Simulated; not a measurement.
**RaB (WC type): from the first guess to the electronic structure**

What volume does RaB (WC type) take, and is it a metal or an insulator at this level? The pressure is brought towards zero step by step, and the electronic structure follows. The start comes from a prototype table, not from a measured structure.

Program: an electronic-structure code. Level of theory: DFT r²SCAN, scalar-relativistic, plane waves, PAW (the target; the first runs use scalar-relativistic PBE). These are calculated values, not measurements.

3 further runs of the same task are left out: 2 that didn't finish, 1 set aside as unsound or not needed.

### Step 1. The system as given

It takes space group P-6m2 (No. 187, hexagonal). Conventional cell: a = 4.502 Å, b = 4.502 Å, c = 4.394 Å, α = 90.00°, β = 90.00°, γ = 120.00°. Around Ra (site symmetry -6m2) lie 6 B at 3.40 Å. B (site symmetry -6m2) is surrounded by 6 Ra at 3.40 Å.

As a file:

```
Ra B
1.0
     4.50247    0.00000    0.00000
    -2.25124    3.89925    0.00000
     0.00000    0.00000    4.39419
Ra B
1 1
Direct
  0.00000 0.00000 0.00000
  0.66667 0.33333 0.50000
```

### Step 2. At the starting volume (PBE, 6×6×4 mesh)

input.yaml

```yaml
crystal:
  lattice:
    - [4.5024709496, 0.0, 0.0]
    - [-2.2512354748, 3.8992542221, 0.0]
    - [0.0, 0.0, 4.3941885757]
  atoms:
    - { symbol: Ra, position: [0.0, 0.0, 0.0] }
    - { symbol: B, position: [0.6666666667, 0.3333333333, 0.5] }
basis:
  ecutwfc: 600
  ecutrho_ratio: 5
kpoints:
  mp_grid: { grid: [6, 6, 4] }
hamiltonian:
  xc: pbe
scf:
  occupations: { method: gaussian, width: 0.05 }
output:
  forces: true
  stress: true
  eigenvalues: true
```

Command:

```console
dft run input.yaml --threads 2 --pin off --max-ram 3072MiB --backend cpu --events-out ev --progress --plain --runs-dir out
```

Output, shortened:

```text
Warning: RAYON_NUM_THREADS=2 ignored (pool sized by the plan → 2); use --threads N
[...]
Pseudopotentials: kind: paw
Pseudopotential: Ra, paw, valence charge 20, recommended cutoff 540 eV (normal), Ra.paw
Pseudopotential: B, paw, valence charge 3, recommended cutoff 420 eV (normal), B.paw
Functional definition: PBE
[...]
Crystal: 2 atoms, lattice volume = 77.146 Å³
Basis set: ecut = 600 eV, 2579 PW (Γ), exchange–correlation on 90×90×80 points (8 copies of the dense FFT grid, shifted against one another)
Bands: 16, of which v1, the nominal top of the filled ones, is band 12 counted from 1 (11 counted from 0)
Symmetry: 12 space group operations
Space group: P-6m2 (ITA 187), of the structure as read, at distance tolerance 4.3e-5 Å
[...]
SCF converged after 7 iterations
Free energy (F): -15511.236398 eV
[...]
E sigma→0 (E₀):  -15511.235549 eV
Entropy (-TS):   -0.001697 eV (-0.849 meV/atom)
Fermi energy:    6.711071 eV
[...]
--- Forces (eV/Å), atoms counted from 1 ---
  atom   1  Ra     0.00000000    -0.00000000    -0.00000000
  atom   2  B     -0.00000000    -0.00000000    -0.00000000
[...]
--- Stress (GPa, compression-positive) ---
       -2.509138      -0.000000      -0.000000
       -0.000000      -2.509138      -0.000000
       -0.000000      -0.000000      -4.984275
  P = ⅓ Tr σ = -3.3342 GPa (-33.342 kbar)
--- Band table (eV; the first three rows and the last of 21) ---
  k-point 0: bands = ["-57.2307", "-57.2294", "-57.2294", "-57.2254", "-57.2254", "-23.1969", "-4.7563", "-4.7189", "-4.7189", "0.6759", "7.2503", "7.2503", "7.7211", "7.8353", "9.2771", "11.4383"]
[...]
```

Run time: 3.1 s. Hardware: 2 threads of Intel Xeon Platinum 8488C (Sapphire Rapids), shared host; peak memory 0.48 GiB.

Read off: volume 38.573 Å³/atom, pressure -3.33 GPa, a metal on this mesh.

### Step 3. Shape and atoms relaxed at this volume (PBE, 6×6×4 mesh)

input.yaml, as its differences from that of step 2:

```diff
@@ -21 +21,5 @@
   eigenvalues: true
+relax:
+  f_tol: 0.04
+  max_steps: 40
+  cell: { stress_tol: 0.4, fix: [volume] }
```

Command:

```console
dft run input.yaml --threads 2 --pin off --max-ram 3072MiB --backend cpu --events-out ev --progress --plain --runs-dir out
```

Output:

```text
Warning: RAYON_NUM_THREADS=2 ignored (pool sized by the plan → 2); use --threads N
Engine: dft, x86_64-unknown-linux-gnu
[... 4 set-up lines as earlier in the session ...]
  parameter kappa = 0.804
  parameter beta = 0.06672455060314922
  exchange = pbe_x(kappa = kappa, mu = beta*pi^2/3)
  correlation = pbe_c(beta = beta)
Crystal: 2 atoms, lattice volume = 77.146 Å³
Basis set: ecut = 600 eV, 2579 PW (Γ), exchange–correlation on 90×90×80 points (8 copies of the dense FFT grid, shifted against one another)
Bands: 16, of which v1, the nominal top of the filled ones, is band 12 counted from 1 (11 counted from 0)
[... 2 set-up lines as earlier in the session ...]
k-points: 21 of 144 (time reversal used)
Non-local potential: Ra, projectors of the file, l = 0: 3, l = 1: 3, l = 2: 3, l = 3: 3
Non-local potential: B, projectors of the file, l = 0: 2, l = 1: 2, l = 2: 1
PAW form: soft (Blöchl's): semilocal exchange-correlation on the pseudo side does not see the compensation charge
PAW one-centre angular grid: Ra, 590 points (default); XC on 64 Gauss nodes
PAW one-centre angular grid: B, 110 points (default); XC on 64 Gauss nodes
Initial density: superposition of atomic densities (chi_scale 0.1, normalization cell, long waves kept (reshape's long-wave potential 0.00 eV rms))
Initial wavefunctions: pseudopotential atomic-orbital guess
Functional: x = pbe(κ = 0.804, μ = 0.2195149727645171), c = pbe(β = 0.06672455060314922)
SCF iter   1: F=—  HF=-15511.243611 eV  |F-HF|=—  |Δ(HF+E_count)|=         —  Δρ=1.29e-2  dr2=1.63e-1  ethr=3.10e-3  ⟨swp⟩=6.9  Hψ=2124  notcnv=0
preconditioner: auto → Resta (q_TF=auto, 2.230 Å⁻¹)  ε∞=3.0  [insulator: Δε(μ)=0.066 eV  Ē_g=10.040 eV  σ=0.050 eV  W_gap=0.58  n_scr=20 (ndim 8)  ℏωp=14.0 eV  f_vac=0.000  D(μ)=1.21/eV (n_scr^D=8)  ε∞_Penn≈3.0]
SCF iter   2: F=—  HF=-15511.230570 eV  |F-HF|=—  |Δ(HF+E_count)|=   1.30e-2  Δρ=6.89e-3  dr2=5.18e-2  ethr=7.11e-4  ⟨swp⟩=2.0  Hψ=590  notcnv=0  defer=8
SCF iter   3: F=—  HF=-15511.235443 eV  |F-HF|=—  |Δ(HF+E_count)|=   4.87e-3  Δρ=1.45e-3  dr2=4.06e-3  ethr=2.25e-4  ⟨swp⟩=2.4  Hψ=464  notcnv=0  defer=9
SCF iter   4: F=—  HF=-15511.236122 eV  |F-HF|=—  |Δ(HF+E_count)|=   6.79e-4  Δρ=4.84e-4  dr2=2.90e-4  ethr=1.76e-5  ⟨swp⟩=2.0  Hψ=379  notcnv=0  defer=9
SCF iter   5: F=—  HF=-15511.236380 eV  |F-HF|=—  |Δ(HF+E_count)|=   2.58e-4  Δρ=1.13e-4  dr2=9.24e-6  ethr=1.26e-6  ⟨swp⟩=2.0  Hψ=438  notcnv=0  defer=9
SCF iter   6: F=—  HF=-15511.236396 eV  |F-HF|=—  |Δ(HF+E_count)|=   1.61e-5  Δρ=3.10e-5  dr2=8.02e-7  ethr=4.02e-8  ⟨swp⟩=2.0  Hψ=446  notcnv=0  defer=9
SCF iter   7: F=-15511.236398 eV  HF=-15511.236398 eV  |F-HF|=1.23e-8  |Δ(HF+E_count)|=   1.40e-6  Δρ=5.11e-6  dr2=2.75e-8  ethr=4.35e-10  ⟨swp⟩=10.2  Hψ=2072  notcnv=0
SCF 1 converged in 7 iterations: F = -15511.236398 eV  dr2 = 2.75e-8
relax step   1: F+E_penalty+E_count = -15511.23639775 eV  Δ(F+E_penalty+E_count) = +0.000e0 eV  max|allowed force component| = 3.238e-17 eV/Å  Δτ_max = 0.0000 Å  P = -3.334 GPa  Ω = 77.146 Å³  fix = [volume]  reactions: volume -3.334 GPa  (7 SCF iters, dr2 threshold 1.00e-7 eV, accepted)
[... 13 lines left out ...]
relax step   2: F+E_penalty+E_count = -15511.26474115 eV  Δ(F+E_penalty+E_count) = -2.834e-2 eV  max|allowed force component| = 5.551e-17 eV/Å  Δτ_max = 0.0000 Å  P = -3.394 GPa  Ω = 77.146 Å³  energy of the carried Pulay correction = +2.564e-6 eV  fix = [volume]  reactions: volume -3.394 GPa  (6 SCF iters, dr2 threshold 2.00e-7 eV, accepted)
[... 8 lines left out ...]
relax step   3: F+E_penalty+E_count = -15511.26473760 eV  Δ(F+E_penalty+E_count) = +3.548e-6 eV  max|allowed force component| = 5.551e-17 eV/Å  Δτ_max = 0.0000 Å  P = -3.394 GPa  Ω = 77.146 Å³  fix = [volume]  reactions: volume -3.394 GPa  stress off target by 2.90e-1 GPa on what of the cell is left free  SCF on the basis re-selected at this cell (its energy is not comparable with the rows above)  (4 SCF iters)
basis re-selected at this cell: Δ(F+E_penalty+E_count) = +3.548e-6 eV, ΔP = -0.000 GPa vs the last step (what re-selecting the basis moved, of the pressure what is left beyond the Pulay correction that the steps carried, after the strain that the cell walked since its last selection, with what the two solves' SCF thresholds leave and, on support functions, any second-order correction that the steps lacked; it is no measure of the basis error at this ecutwfc). This SCF's stress stands 2.90e-1 GPa from its target on what of the cell is left free (relax.cell.stress_tol is 4.00e-1 GPa) and its largest allowed force component is 5.55e-17 eV/Å (relax.f_tol is 4.00e-2 eV/Å): within both
SCF converged after 4 iterations
Free energy (F): -15511.264738 eV
Harris-Foulkes:  -15511.264738 eV  (|F-HF|=9.10e-9)
Internal energy: -15511.262436 eV  (E = F + TS)
E sigma→0 (E₀):  -15511.263587 eV
Entropy (-TS):   -0.002302 eV (-1.151 meV/atom)
Fermi energy:    6.703978 eV
--- Per-component energies (eV) ---
  E_band       = -627.101904
  E_kinetic    = 359.318061
  E_local      = -3400.502752  (includes V_loc(G=0)·N_el)
  E_nonlocal   = 499.859059
  E_hartree    = 1282.159898
  E_xc         = -625.126650
  E_vxc        = -225.759849  (∫ρ·V_xc dr)
  E_paw        = -11506.611683  (= ΣΔE_a)
  E_vpaw       = -424.335840  (= ΣTr[D̂ρ^β])
  E_aug_tail   = 0.000228  (compensation charges beyond the density's cutoff)
  E_ewald      = -2120.358598
  E_smearing   = -0.002302  (= −TS)
  E_closure    = 0.000000  (closes the sum)
  Σ components = -15511.264738   (vs F -15511.264738, Δ=0.00e0)
--- Forces (eV/Å), atoms counted from 1 ---
  atom   1  Ra     0.00000000     0.00000000    -0.00000000
  atom   2  B      0.00000000     0.00000000    -0.00000000
  max |Σ_I F_I| component: 4.81e-16 eV/Å
--- Stress (GPa, compression-positive) ---
       -3.249208       0.000000       0.000000
        0.000000      -3.249208       0.000000
        0.000000       0.000000      -3.683983
  P = ⅓ Tr σ = -3.3941 GPa (-33.941 kbar)
--- Band table (eV; the first three rows and the last of 21) ---
  k-point 0: bands = ["-57.2332", "-57.2252", "-57.2252", "-57.2250", "-57.2250", "-23.1943", "-4.7534", "-4.7534", "-4.6787", "0.6606", "7.0639", "7.0639", "7.9261", "8.0092", "9.0117", "11.5519"]
  k-point 1: bands = ["-57.2330", "-57.2252", "-57.2252", "-57.2250", "-57.2250", "-23.1806", "-5.0944", "-4.7150", "-4.7150", "1.2910", "6.0473", "7.2100", "7.2100", "9.6430", "10.0111", "10.3585"]
  k-point 2: bands = ["-57.2329", "-57.2252", "-57.2252", "-57.2250", "-57.2250", "-23.1668", "-5.4508", "-4.6760", "-4.6760", "2.0563", "4.8084", "7.3246", "7.3246", "10.0719", "10.0719", "10.5175"]
  k-point 20: bands = ["-57.2329", "-57.2252", "-57.2252", "-57.2249", "-57.2249", "-23.1467", "-5.2630", "-5.0271", "-4.9860", "1.5369", "5.5226", "6.4243", "7.6310", "9.6548", "11.3093", "11.8963"]
--- Relaxed structure (2 steps of the walk, 2 accepted, 1 SCFs on fresh bases) ---
  F+E_penalty+E_count = -15511.26473760 eV   max|allowed force component| = 5.551e-17 eV/Å   (the final SCF, on the basis selected at the relaxed cell)
  cell:  # Å, volume = 77.1456 Å³
    - [4.593292817311688, 0.0, 0.0]
    - [-2.296646408655844, 3.977908266812516, -1.4268048023122343e-18]
    - [0.0, -1.6079098732509553e-18, 4.222136455909079]
  atoms:
    - { symbol: Ra, position: [-3.7007434155248937e-17, 4.1160220106064366e-35, 2.1914511760347388e-35] }
    - { symbol: B, position: [0.6666666666666665, 0.33333333333333326, 0.5] }
```

Run time: 6.9 s. Hardware: 2 threads of Intel Xeon Platinum 8488C (Sapphire Rapids), shared host; peak memory 0.54 GiB.

Step by step:

| step | energy from step 1 (meV/atom) | largest force component (eV/Å) | pressure (GPa) | volume (Å³/atom) |
| --- | --- | --- | --- | --- |
| 1 | 0.0 | 0.000 | -3.33 | 38.573 |
| 2 | -14.2 | 0.000 | -3.39 | 38.573 |
| 3 | -14.2 | 0.000 | -3.39 | 38.573 |

Step 1 is the start. Step 3 repeats the geometry before it on a plane-wave basis chosen anew for the final cell, which leaves the energy as it was. The run keeps the 12 symmetry operations that it found, so it can't reach a distortion that breaks them.

Result: volume 38.573 Å³/atom, pressure -3.39 GPa, metallic.

### Step 4. Next volume: 37.700 Å³/atom, shape and atoms relaxed (PBE, 6×6×4 mesh)

input.yaml, as its differences from that of step 3:

```diff
@@ -2,5 +2,5 @@
   lattice:
-    - [4.5024709496, 0.0, 0.0]
-    - [-2.2512354748, 3.8992542221, 0.0]
-    - [0.0, 0.0, 4.3941885757]
+    - [4.558383179, 0.0, 0.0]
+    - [-2.2791915895, 3.9476756332, 0.0]
+    - [0.0, 0.0, 4.1900476555]
   atoms:
@@ -22,4 +22,4 @@
 relax:
-  f_tol: 0.04
+  f_tol: 0.01
   max_steps: 40
-  cell: { stress_tol: 0.4, fix: [volume] }
+  cell: { stress_tol: 0.1, fix: [volume] }
```

Command:

```console
dft run input.yaml --threads 2 --pin off --max-ram 3072MiB --backend cpu --events-out ev --progress --plain --runs-dir out
```

Output:

```text
Warning: RAYON_NUM_THREADS=2 ignored (pool sized by the plan → 2); use --threads N
[... 9 set-up lines as earlier in the session ...]
Crystal: 2 atoms, lattice volume = 75.400 Å³
Basis set: ecut = 600 eV, 2495 PW (Γ), exchange–correlation on 90×90×80 points (8 copies of the dense FFT grid, shifted against one another)
Bands: 16, of which v1, the nominal top of the filled ones, is band 12 counted from 1 (11 counted from 0)
[... 1 set-up line as earlier in the session ...]
Space group: P-6m2 (ITA 187), of the structure as read, at distance tolerance 4.2e-5 Å
k-points: 21 of 144 (time reversal used)
[... 8 set-up lines as earlier in the session ...]
SCF iter   1: F=—  HF=-15511.310125 eV  |F-HF|=—  |Δ(HF+E_count)|=         —  Δρ=1.27e-2  dr2=1.73e-1  ethr=3.10e-3  ⟨swp⟩=6.8  Hψ=2103  notcnv=0
preconditioner: auto → Kerker (q_TF=auto, 2.238 Å⁻¹)  [metal: Δε(μ)=0.023 eV  Ē_g=10.080 eV  σ=0.050 eV  W_gap=0.25  n_scr=20 (ndim 8)  ℏωp=14.2 eV  f_vac=0.000  D(μ)=1.93/eV (n_scr^D=8)]
SCF iter   2: F=—  HF=-15511.297921 eV  |F-HF|=—  |Δ(HF+E_count)|=   1.22e-2  Δρ=7.57e-3  dr2=7.92e-2  ethr=7.53e-4  ⟨swp⟩=2.0  Hψ=576  notcnv=0  defer=7
SCF iter   3: F=—  HF=-15511.298289 eV  |F-HF|=—  |Δ(HF+E_count)|=   3.67e-4  Δρ=2.14e-3  dr2=8.29e-3  ethr=3.44e-4  ⟨swp⟩=2.3  Hψ=440  notcnv=0  defer=10
SCF iter   4: F=—  HF=-15511.299879 eV  |F-HF|=—  |Δ(HF+E_count)|=   1.59e-3  Δρ=6.03e-4  dr2=4.76e-4  ethr=3.60e-5  ⟨swp⟩=2.1  Hψ=490  notcnv=0  defer=10
SCF iter   5: F=—  HF=-15511.300298 eV  |F-HF|=—  |Δ(HF+E_count)|=   4.19e-4  Δρ=2.15e-4  dr2=5.65e-5  ethr=2.07e-6  ⟨swp⟩=2.0  Hψ=416  notcnv=0  defer=10
SCF iter   6: F=—  HF=-15511.300355 eV  |F-HF|=—  |Δ(HF+E_count)|=   5.68e-5  Δρ=5.31e-5  dr2=4.14e-6  ethr=2.46e-7  ⟨swp⟩=2.0  Hψ=446  notcnv=0  defer=10
SCF iter   7: F=—  HF=-15511.300357 eV  |F-HF|=—  |Δ(HF+E_count)|=   1.48e-6  Δρ=1.66e-5  dr2=3.71e-7  ethr=1.80e-8  ⟨swp⟩=2.0  Hψ=425  notcnv=0  defer=10
SCF iter   8: F=-15511.300357 eV  HF=-15511.300357 eV  |F-HF|=1.35e-8  |Δ(HF+E_count)|=   2.02e-7  Δρ=3.51e-6  dr2=1.25e-8  ethr=4.35e-10  ⟨swp⟩=9.1  Hψ=1853  notcnv=0
SCF 1 converged in 8 iterations: F = -15511.300357 eV  dr2 = 1.25e-8
relax step   1: F+E_penalty+E_count = -15511.30035689 eV  Δ(F+E_penalty+E_count) = +0.000e0 eV  max|allowed force component| = 4.163e-17 eV/Å  Δτ_max = 0.0000 Å  P = -3.140 GPa  Ω = 75.400 Å³  fix = [volume]  reactions: volume -3.140 GPa  (8 SCF iters, dr2 threshold 1.00e-7 eV, accepted)
[... 11 lines left out ...]
relax step   2: F+E_penalty+E_count = -15511.30135645 eV  Δ(F+E_penalty+E_count) = -9.996e-4 eV  max|allowed force component| = 2.776e-17 eV/Å  Δτ_max = 0.0000 Å  P = -3.158 GPa  Ω = 75.400 Å³  energy of the carried Pulay correction = +4.270e-7 eV  fix = [volume]  reactions: volume -3.158 GPa  (5 SCF iters, dr2 threshold 2.00e-7 eV, accepted)
[... 8 lines left out ...]
relax step   3: F+E_penalty+E_count = -15511.30149088 eV  Δ(F+E_penalty+E_count) = -1.344e-4 eV  max|allowed force component| = 5.089e-17 eV/Å  Δτ_max = 0.0000 Å  P = -3.170 GPa  Ω = 75.400 Å³  energy of the carried Pulay correction = +6.435e-7 eV  fix = [volume]  reactions: volume -3.170 GPa  (5 SCF iters, dr2 threshold 2.84e-8 eV, accepted)
[... 10 lines left out ...]
relax step   4: F+E_penalty+E_count = -15511.30149041 eV  Δ(F+E_penalty+E_count) = +4.723e-7 eV  max|allowed force component| = 2.313e-17 eV/Å  Δτ_max = 0.0000 Å  P = -3.170 GPa  Ω = 75.400 Å³  fix = [volume]  reactions: volume -3.170 GPa  stress off target by 4.70e-3 GPa on what of the cell is left free  SCF on the basis re-selected at this cell (its energy is not comparable with the rows above)  (5 SCF iters)
basis re-selected at this cell: Δ(F+E_penalty+E_count) = +4.723e-7 eV, ΔP = -0.000 GPa vs the last step (what re-selecting the basis moved, of the pressure what is left beyond the Pulay correction that the steps carried, after the strain that the cell walked since its last selection, with what the two solves' SCF thresholds leave and, on support functions, any second-order correction that the steps lacked; it is no measure of the basis error at this ecutwfc). This SCF's stress stands 4.70e-3 GPa from its target on what of the cell is left free (relax.cell.stress_tol is 1.00e-1 GPa) and its largest allowed force component is 2.31e-17 eV/Å (relax.f_tol is 1.00e-2 eV/Å): within both
SCF converged after 5 iterations
Free energy (F): -15511.301490 eV
Harris-Foulkes:  -15511.301490 eV  (|F-HF|=9.09e-12)
Internal energy: -15511.298390 eV  (E = F + TS)
E sigma→0 (E₀):  -15511.299940 eV
Entropy (-TS):   -0.003100 eV (-1.550 meV/atom)
Fermi energy:    6.906095 eV
--- Per-component energies (eV) ---
  E_band       = -621.502547
  E_kinetic    = 359.751283
  E_local      = -3375.695374  (includes V_loc(G=0)·N_el)
  E_nonlocal   = 499.877115
  E_hartree    = 1272.480115
  E_xc         = -625.327553
  E_vxc        = -226.036669  (∫ρ·V_xc dr)
  E_paw        = -11506.634538  (= ΣΔE_a)
  E_vpaw       = -424.359388  (= ΣTr[D̂ρ^β])
  E_aug_tail   = 0.000230  (compensation charges beyond the density's cutoff)
  E_ewald      = -2135.749668
  E_smearing   = -0.003100  (= −TS)
  E_closure    = 0.000000  (closes the sum)
  Σ components = -15511.301490   (vs F -15511.301490, Δ=0.00e0)
--- Forces (eV/Å), atoms counted from 1 ---
  atom   1  Ra    -0.00000000     0.00000000    -0.00000000
  atom   2  B     -0.00000000     0.00000000    -0.00000000
  max |Σ_I F_I| component: 2.31e-16 eV/Å
--- Stress (GPa, compression-positive) ---
       -3.167246      -0.000000      -0.000000
       -0.000000      -3.167246      -0.000000
       -0.000000      -0.000000      -3.174289
  P = ⅓ Tr σ = -3.1696 GPa (-31.696 kbar)
--- Band table (eV; the first three rows and the last of 21) ---
  k-point 0: bands = ["-56.9732", "-56.9638", "-56.9638", "-56.9619", "-56.9619", "-22.9398", "-4.5024", "-4.5024", "-4.3907", "0.8286", "7.2207", "7.2207", "8.1704", "8.2987", "9.2407", "11.8618"]
  k-point 1: bands = ["-56.9730", "-56.9638", "-56.9638", "-56.9619", "-56.9619", "-22.9227", "-4.8705", "-4.4567", "-4.4567", "1.4991", "6.3023", "7.3744", "7.3744", "9.9335", "10.2576", "10.5942"]
  k-point 2: bands = ["-56.9728", "-56.9639", "-56.9639", "-56.9619", "-56.9619", "-22.9054", "-5.2752", "-4.4102", "-4.4102", "2.3115", "5.0045", "7.4897", "7.4897", "10.3277", "10.3277", "10.8097"]
  k-point 20: bands = ["-56.9728", "-56.9639", "-56.9639", "-56.9619", "-56.9619", "-22.8846", "-5.0778", "-4.7737", "-4.7279", "1.7278", "5.6771", "6.6203", "7.8995", "9.9418", "11.5862", "12.1332"]
--- Relaxed structure (3 steps of the walk, 3 accepted, 1 SCFs on fresh bases) ---
  F+E_penalty+E_count = -15511.30149041 eV   max|allowed force component| = 2.313e-17 eV/Å   (the final SCF, on the basis selected at the relaxed cell)
  cell:  # Å, volume = 75.4000 Å³
    - [4.58162415910168, -8.55733486469492e-19, 8.557334864695054e-19]
    - [-2.29081207955084, 3.9678029123745717, -4.2786674323475007e-19]
    - [7.865868111376982e-19, 2.8015633817417363e-33, 4.147646174554147]
  atoms:
    - { symbol: Ra, position: [-3.700743415524895e-17, -5.203885690953832e-34, -3.4473294268966023e-35] }
    - { symbol: B, position: [0.6666666666666666, 0.3333333333333333, 0.49999999999999994] }
```

It took 7.3 s on 2 threads of Intel Xeon Platinum 8488C (Sapphire Rapids), shared host; peak memory 0.55 GiB.

How the relaxation went:

| step | energy from step 1 (meV/atom) | largest force component (eV/Å) | pressure (GPa) | volume (Å³/atom) |
| --- | --- | --- | --- | --- |
| 1 | 0.0 | 0.000 | -3.14 | 37.700 |
| 2 | -0.5 | 0.000 | -3.16 | 37.700 |
| 3 | -0.6 | 0.000 | -3.17 | 37.700 |
| 4 | -0.6 | 0.000 | -3.17 | 37.700 |

Step 1 is the start. Step 4 repeats the geometry before it on a plane-wave basis chosen anew for the final cell, which leaves the energy as it was.

Read off: volume 37.700 Å³/atom, pressure -3.17 GPa, a metal on this mesh.

[end of part 1 of 3]
